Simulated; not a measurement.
# SrTe: a listed cell, distorted in several ways

Aim: see how energy, forces, stress and gap of SrTe answer to moves of single atoms, random distortions, further strains and shifts, distortions that keep the symmetry. Nothing is relaxed unless a step says so.

Program: an electronic-structure code. Level of theory: DFT PBEsol, scalar-relativistic, plane waves, PAW. These are calculated values, not measurements.

## 1. The system as given

It takes space group Pm-3m (No. 221, cubic). The conventional cell has a = 4.088 Å, b = 4.088 Å, c = 4.088 Å, α = 90.00°, β = 90.00°, γ = 90.00°. Around Sr (site symmetry m-3m) lie 8 Te at 3.54 Å. Around Te (site symmetry m-3m) lie 8 Sr at 3.54 Å.

As a file:

```
CELL_PARAMETERS angstrom
4.08792 0.00000 0.00000
0.00000 4.08792 0.00000
0.00000 0.00000 4.08792
ATOMIC_POSITIONS crystal
Sr 0.00000 0.00000 0.00000
Te 0.50000 0.50000 0.50000
```

The structure comes from the Materials Project (structure only).

## 2. One atom moved

What differs from the listed cell: atom 2 (Te) moved by 0.23 Å.

input.yaml

```yaml
crystal:
  lattice:
    - [4.087916, 0.0, 0.0]
    - [0.0, 4.087916, 0.0]
    - [0.0, 0.0, 4.087916]
  atoms:
    - { symbol: Sr, position: [0.0, 0.0, 0.0] }
    - { symbol: Te, position: [0.5, 0.5550402699, 0.5] }
basis:
  ecutwfc: 420
kpoints:
  mp_grid: { grid: [10, 10, 10] }
hamiltonian:
  xc: pbesol
scf:
  occupations: { method: gaussian, width: 0.05 }
output:
  forces: true
  stress: true
  eigenvalues: true
  populations: true
```

## 3. A distortion that keeps the symmetry

input.yaml

```yaml
crystal:
  lattice:
    - [3.9428767403, 0.0, 0.0]
    - [0.0, 3.9428767403, 0.0]
    - [0.0, 0.0, 3.9428767403]
  atoms:
    - { symbol: Sr, position: [0.0, 0.0, 0.0] }
    - { symbol: Te, position: [0.5, 0.5, 0.5] }
basis:
  ecutwfc: 420
kpoints:
  mp_grid: { grid: [10, 10, 10] }
hamiltonian:
  xc: pbesol
scf:
  occupations: { method: gaussian, width: 0.05 }
output:
  forces: true
  stress: true
  eigenvalues: true
```

## 4. Random moves and strain, cell strained

input.yaml

```yaml
crystal:
  lattice:
    - [4.2905539961, -0.0401433351, -0.0132039687]
    - [-0.0401433351, 4.069520378, -0.0925912974]
    - [-0.0132039687, -0.0925912974, 4.2163991999]
  atoms:
    - { symbol: Sr, position: [0.0321851036, -0.0157904419, -0.0078206108] }
    - { symbol: Te, position: [0.4678148964, 0.5157904419, 0.5078206108] }
basis:
  ecutwfc: 420
kpoints:
  mp_grid: { grid: [10, 10, 10] }
hamiltonian:
  xc: pbesol
scf:
  occupations: { method: gaussian, width: 0.05 }
output:
  forces: true
  stress: true
  eigenvalues: true
```

## 5. A change within the space group

input.yaml

```yaml
crystal:
  lattice:
    - [4.2538445104, 0.0, 0.0]
    - [0.0, 4.2538445104, 0.0]
    - [0.0, 0.0, 4.2538445104]
  atoms:
    - { symbol: Sr, position: [0.0, 0.0, 0.0] }
    - { symbol: Te, position: [0.5, 0.5, 0.5] }
basis:
  ecutwfc: 420
kpoints:
  mp_grid: { grid: [10, 10, 10] }
hamiltonian:
  xc: pbesol
scf:
  occupations: { method: gaussian, width: 0.05 }
output:
  forces: true
  stress: true
  eigenvalues: true
```

## 6. A single atom displaced

input.yaml

```yaml
crystal:
  lattice:
    - [4.087916, 0.0, 0.0]
    - [0.0, 4.087916, 0.0]
    - [0.0, 0.0, 4.087916]
  atoms:
    - { symbol: Sr, position: [0.0, 0.0, 0.0] }
    - { symbol: Te, position: [0.5, 0.5366935133, 0.5] }
basis:
  ecutwfc: 420
kpoints:
  mp_grid: { grid: [10, 10, 10] }
hamiltonian:
  xc: pbesol
scf:
  occupations: { method: gaussian, width: 0.05 }
output:
  forces: true
  stress: true
  eigenvalues: true
  populations: true
```

## 7. A distortion that keeps the symmetry

input.yaml

```yaml
crystal:
  lattice:
    - [4.2341816345, 0.0, 0.0]
    - [0.0, 4.2341816345, 0.0]
    - [0.0, 0.0, 4.2341816345]
  atoms:
    - { symbol: Sr, position: [0.0, 0.0, 0.0] }
    - { symbol: Te, position: [0.5, 0.5, 0.5] }
basis:
  ecutwfc: 420
kpoints:
  mp_grid: { grid: [10, 10, 10] }
hamiltonian:
  xc: pbesol
scf:
  occupations: { method: gaussian, width: 0.05 }
output:
  forces: true
  stress: true
  eigenvalues: true
  populations: true
```

## 8. A distortion that keeps the symmetry

input.yaml, as its differences from that of step 7:

```diff
@@ -2,5 +2,5 @@
   lattice:
-    - [4.2341816345, 0.0, 0.0]
-    - [0.0, 4.2341816345, 0.0]
-    - [0.0, 0.0, 4.2341816345]
+    - [4.2357350426, 0.0, 0.0]
+    - [0.0, 4.2357350426, 0.0]
+    - [0.0, 0.0, 4.2357350426]
   atoms:
@@ -20,2 +20 @@
   eigenvalues: true
-  populations: true
```

## 9. A change within the space group

input.yaml, as its differences from that of step 8:

```diff
@@ -2,5 +2,5 @@
   lattice:
-    - [4.2357350426, 0.0, 0.0]
-    - [0.0, 4.2357350426, 0.0]
-    - [0.0, 0.0, 4.2357350426]
+    - [4.0836645674, 0.0, 0.0]
+    - [0.0, 4.0836645674, 0.0]
+    - [0.0, 0.0, 4.0836645674]
   atoms:
```

Q: Predict the outcome of this session. Wanted: for each run, case; energy; pressure; largest force.

The runs gave:

```
step                                    case  energy (meV/atom)  pressure (GPa)  largest force (eV/Å)  gap on the mesh (eV)
   2                          one atom moved               +0.0            -1.5                  0.19                  0.47
   3    a distortion that keeps the symmetry               -9.5             2.4                  0.00                  0.20
   4  random moves and strain, cell strained              +58.3            -3.1                  0.13                  0.34
   5         a change within the space group              +84.1            -4.7                  0.00                  0.57
   6                 a single atom displaced               -5.8            -1.7                  0.12                  0.43
   7    a distortion that keeps the symmetry              +68.8            -4.5                  0.00                  0.55
   8    a distortion that keeps the symmetry              +70.0            -4.5                  0.00                  0.56
   9         a change within the space group              -11.4            -1.8                  0.00                  0.40
```

Energies are counted from step 2, with the smearing taken to zero. 

What this shows: Among the distorted cells of the listed formula and level the largest force, 0.19 eV/Å, comes in step 2, shared by 2 atoms. The pressure is 2.4 GPa in the smallest cell and -4.7 GPa in the largest; between them shape and moved atoms count too. Among the distorted cells of the listed formula and level the gap runs from 0.20 eV to 0.57 eV. Spin-orbit coupling is left out, which matters for the bands of Te.

These are semilocal Kohn-Sham gaps, which aren't the measured quantity. Such gaps usually fall short of the measured ones; spin-orbit coupling, left out here, narrows gaps with Te, so the two errors partly cancel.

Timing: 8 timed runs behind this (PBEsol single point; inputs of 2 atoms) needed 4.2 to 54 s of wall time each (median 5.6 s), on one thread (processor not recorded). The program was a development build.
